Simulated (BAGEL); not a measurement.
**RI-MP2/def2-SVP (density fitting with cc-pvqz-jkfit) run of C3H9Al (trimethylaluminium (TMA))**

What is the energy change on altering one bond length of C3H9Al (trimethylaluminium (TMA)) at RI-MP2/def2-SVP (density fitting with cc-pvqz-jkfit)? 

Program for the calculation: BAGEL 1.2.2.

3 further runs of the same task are left out: 3 set aside as unsound or not needed.

**1. Starting point**

The species is C3H9Al (13 atoms), meant as a singlet with charge 0. As SMILES, `[CH3][Al]([CH3])[CH3]`. Geometry: relaxed at PBE0-D4/def2-TZVP.

Bond lengths: C1–Al2 1.959 Å, Al2–C3 1.959 Å, Al2–C4 1.959 Å, C1–H5 1.094 Å, C1–H6 1.097 Å, C1–H7 1.094 Å, C3–H8 1.094 Å, C3–H9 1.094 Å, C3–H10 1.097 Å, C4–H11 1.094 Å, C4–H12 1.097 Å, C4–H13 1.094 Å. Some angles: C1–Al2–C3 120.0°, C1–Al2–C4 119.9°, C3–Al2–C4 120.0°, Al2–C1–H5 112.7°, Al2–C1–H6 109.9°, Al2–C1–H7 112.7°, Al2–C3–H8 112.6°, Al2–C3–H9 112.7°, Al2–C3–H10 109.9°, Al2–C4–H11 112.7°.

**2. The energy at RI-MP2/def2-SVP (density fitting with cc-pvqz-jkfit)**

job.json reads:

```json
{ "bagel": [

{
  "title": "molecule",
  "basis": "svp",
  "df_basis": "cc-pvqz-jkfit",
  "angstrom": "true",
  "geometry": [
    { "atom": "C", "xyz": [   -0.494100,    1.704120,   -0.827550 ] },
    { "atom": "Al", "xyz": [    0.040170,   -0.003580,   -0.030910 ] },
    { "atom": "C", "xyz": [    1.221370,   -0.027200,    1.531300 ] },
    { "atom": "C", "xyz": [   -0.686290,   -1.680610,   -0.735260 ] },
    { "atom": "H", "xyz": [    0.263360,    2.483150,   -0.703080 ] },
    { "atom": "H", "xyz": [   -1.405360,    2.074820,   -0.341540 ] },
    { "atom": "H", "xyz": [   -0.723910,    1.618210,   -1.893400 ] },
    { "atom": "H", "xyz": [    1.916950,    0.816720,    1.546080 ] },
    { "atom": "H", "xyz": [    1.802660,   -0.950480,    1.607140 ] },
    { "atom": "H", "xyz": [    0.626840,    0.043510,    2.450840 ] },
    { "atom": "H", "xyz": [   -0.909840,   -1.626780,   -1.804530 ] },
    { "atom": "H", "xyz": [   -1.631190,   -1.919800,   -0.231290 ] },
    { "atom": "H", "xyz": [   -0.020650,   -2.532080,   -0.567790 ] }
  ]
},
{ "title": "hf" },
{ "title": "mp2", "ncore": 8 }

]}
```

The run is started by

```
BAGEL_NUM_THREADS=1 BAGEL job.json > job.out
```

The log of the run:

```text
* using 1 threads per process

  ===============================================================
  ===============================================================

  *** Geometry ***

  { "atom" : "C", "xyz" : [     -0.933714,      3.220320,     -1.563843 ] },
  { "atom" : "Al", "xyz" : [      0.075910,     -0.006765,     -0.058411 ] },
  { "atom" : "C", "xyz" : [      2.308055,     -0.051401,      2.893738 ] },
  { "atom" : "C", "xyz" : [     -1.296900,     -3.175893,     -1.389440 ] },
  { "atom" : "H", "xyz" : [      0.497678,      4.692473,     -1.328629 ] },
  { "atom" : "H", "xyz" : [     -2.655746,      3.920842,     -0.645417 ] },
  { "atom" : "H", "xyz" : [     -1.367992,      3.057974,     -3.578007 ] },
  { "atom" : "H", "xyz" : [      3.622510,      1.543377,      2.921668 ] },
  { "atom" : "H", "xyz" : [      3.406534,     -1.796147,      3.037054 ] },
  { "atom" : "H", "xyz" : [      1.184556,      0.082222,      4.631416 ] },
  { "atom" : "H", "xyz" : [     -1.719348,     -3.074169,     -3.410067 ] },
  { "atom" : "H", "xyz" : [     -3.082502,     -3.627896,     -0.437075 ] },
  { "atom" : "H", "xyz" : [     -0.039023,     -4.784938,     -1.072968 ] },

  Number of auxiliary basis functions:      925

  Since a DF basis is specified, we compute 2- and 3-index integrals:
    o Being stored without compression. Storage requirement is 0.082 GB

  Number of basis functions:      105
  Number of electrons      :       40

    * METHOD: MOLECULE                             1.13

  *** RHF ***

  === Nuclear Repulsion ===
   151.1621726920

      * DIIS with orbital gradients will be used.

  === RHF iteration (svp) ===
      0       -360.40102777          0.01619414           0.21
      1       -360.57983467          0.00678965           0.20
      2       -360.61164588          0.00114236           0.20
      3       -360.61307561          0.00009501           0.21
      4       -360.61309014          0.00002005           0.21
      5       -360.61309068          0.00000432           0.20
      6       -360.61309071          0.00000094           0.21
      7       -360.61309071          0.00000017           0.20
      8       -360.61309071          0.00000005           0.21
      9       -360.61309071          0.00000001           0.20
     10       -360.61309071          0.00000000           0.21
    * SCF iteration converged.

    * Permanent dipole moment:
           (   -0.001907,     0.000111,     0.001478) a.u.

    * METHOD: HF                                   2.66

  *** RHF ***

  === Nuclear Repulsion ===
   151.1621726920

      * DIIS with orbital gradients will be used.

  === RHF iteration (svp) ===
      0       -360.61309071          0.00000000           0.20
    * SCF iteration converged.

    * Permanent dipole moment:
           (   -0.001907,     0.000111,     0.001478) a.u.

  === DF-MP2 calculation ===

    * freezing 8 orbitals
    * 3-index integral transformation done
    * assembly done

      MP2 correlation energy:   -0.5058398617      0.14

      MP2 total energy:       -361.1189305750

    * METHOD: MP2                                  0.57

  ===============================================================
```

Run time: 4.8 s. Hardware: 1 thread of Arm Neoverse V1, shared host; peak memory 0.24 GiB.

**3. The distorted shape**

input.json reads:

```json
{ "bagel": [

{
  "title": "molecule",
  "basis": "svp",
  "df_basis": "cc-pvqz-jkfit",
  "angstrom": true,
  "geometry": [
    { "atom": "C", "xyz": [      -0.018476,       1.647552,      -1.563181 ] },
    { "atom": "Al", "xyz": [       0.515794,      -0.060148,      -0.766541 ] },
    { "atom": "C", "xyz": [       1.696994,      -0.083768,       0.795669 ] },
    { "atom": "C", "xyz": [      -0.210666,      -1.737178,      -1.470891 ] },
    { "atom": "H", "xyz": [       0.738984,       2.426582,      -1.438711 ] },
    { "atom": "H", "xyz": [      -0.929736,       2.018252,      -1.077171 ] },
    { "atom": "H", "xyz": [      -0.248286,       1.561642,      -2.629031 ] },
    { "atom": "H", "xyz": [       2.392574,       0.760152,       0.810449 ] },
    { "atom": "H", "xyz": [       2.278284,      -1.007048,       0.871509 ] },
    { "atom": "H", "xyz": [       0.626840,       0.043510,       2.450840 ] },
    { "atom": "H", "xyz": [      -0.434216,      -1.683348,      -2.540161 ] },
    { "atom": "H", "xyz": [      -1.155566,      -1.976368,      -0.966921 ] },
    { "atom": "H", "xyz": [       0.454974,      -2.588648,      -1.303421 ] }
  ]
},

{
  "title": "hf",
  "charge": 0
},

{
  "title": "mp2",
  "charge": 0,
  "ncore": 8
}

]}
```

The run is started by

```
BAGEL_NUM_THREADS=1 BAGEL input.json > input.out
```

The log of the run:

```text
* using 1 threads per process

  ===============================================================
  ===============================================================

  *** Geometry ***

  { "atom" : "C", "xyz" : [     -0.034915,      3.113422,     -2.953984 ] },
  { "atom" : "Al", "xyz" : [      0.974709,     -0.113663,     -1.448553 ] },
  { "atom" : "C", "xyz" : [      3.206854,     -0.158299,      1.503596 ] },
  { "atom" : "C", "xyz" : [     -0.398101,     -3.282791,     -2.779581 ] },
  { "atom" : "H", "xyz" : [      1.396477,      4.585575,     -2.718770 ] },
  { "atom" : "H", "xyz" : [     -1.756946,      3.813944,     -2.035558 ] },
  { "atom" : "H", "xyz" : [     -0.469193,      2.951076,     -4.968149 ] },
  { "atom" : "H", "xyz" : [      4.521310,      1.436479,      1.531527 ] },
  { "atom" : "H", "xyz" : [      4.305333,     -1.903045,      1.646913 ] },
  { "atom" : "H", "xyz" : [      1.184556,      0.082222,      4.631416 ] },
  { "atom" : "H", "xyz" : [     -0.820549,     -3.181067,     -4.800209 ] },
  { "atom" : "H", "xyz" : [     -2.183703,     -3.734794,     -1.827216 ] },
  { "atom" : "H", "xyz" : [      0.859776,     -4.891836,     -2.463109 ] },

  Number of auxiliary basis functions:      925

  Since a DF basis is specified, we compute 2- and 3-index integrals:
    o Being stored without compression. Storage requirement is 0.082 GB

  Number of basis functions:      105
  Number of electrons      :       40

    * METHOD: MOLECULE                             1.14

  *** RHF ***

  === Nuclear Repulsion ===
   148.8570510073

      * DIIS with orbital gradients will be used.

  === RHF iteration (svp) ===
      0       -360.23466249          0.01647113           0.20
      1       -360.42532646          0.00833281           0.20
      2       -360.47478920          0.00140717           0.20
      3       -360.47751423          0.00053602           0.21
      4       -360.47779558          0.00010072           0.20
      5       -360.47782400          0.00002777           0.20
      6       -360.47782577          0.00000644           0.20
      7       -360.47782586          0.00000175           0.20
      8       -360.47782587          0.00000043           0.20
      9       -360.47782587          0.00000016           0.20
     10       -360.47782587          0.00000006           0.20
     11       -360.47782587          0.00000002           0.20
     12       -360.47782587          0.00000001           0.21
    * SCF iteration converged.

    * Permanent dipole moment:
           (   -0.317361,     0.039322,     0.530164) a.u.

    * METHOD: HF                                   3.07

  *** RHF ***

  === Nuclear Repulsion ===
   148.8570510073

      * DIIS with orbital gradients will be used.

  === RHF iteration (svp) ===
      0       -360.47782587          0.00000000           0.20
    * SCF iteration converged.

    * Permanent dipole moment:
           (   -0.317361,     0.039322,     0.530164) a.u.

  === DF-MP2 calculation ===

    * freezing 8 orbitals
    * 3-index integral transformation done
    * assembly done

      MP2 correlation energy:   -0.5123415975      0.14

      MP2 total energy:       -360.9901674674

    * METHOD: MP2                                  0.57

  ===============================================================
```

Wall time 5.1 s (1 thread of Arm Neoverse V1, shared host); peak memory 0.24 GiB.

**4. Outcome**

Level: RI-MP2/def2-SVP (density fitting with cc-pvqz-jkfit), 8 core orbitals frozen.

| quantity | value |
| --- | --- |
| first shape: total energy | -361.11893 Eh |
| first shape: correlation energy (8 core orbitals frozen) | -505.8 mEh |
| distorted shape: total energy | -360.99017 Eh |
| distorted shape: correlation energy (8 core orbitals frozen) | -512.3 mEh |
| energy change with the C3–H10 bond stretched from 1.097 to 1.975 Å | 3.504 eV |

In words: One bond (distorted shape) is far stretched, which a spin-restricted single reference describes badly; perturbation theory on it can break down and give far too much correlation. With the C3–H10 bond stretched from 1.097 to 1.975 Å the energy rises by 3.50 eV (81 kcal/mol). The first shape isn't relaxed at this level, so the change isn't measured from a minimum. A restricted reference can't describe the breaking bond well at this length.
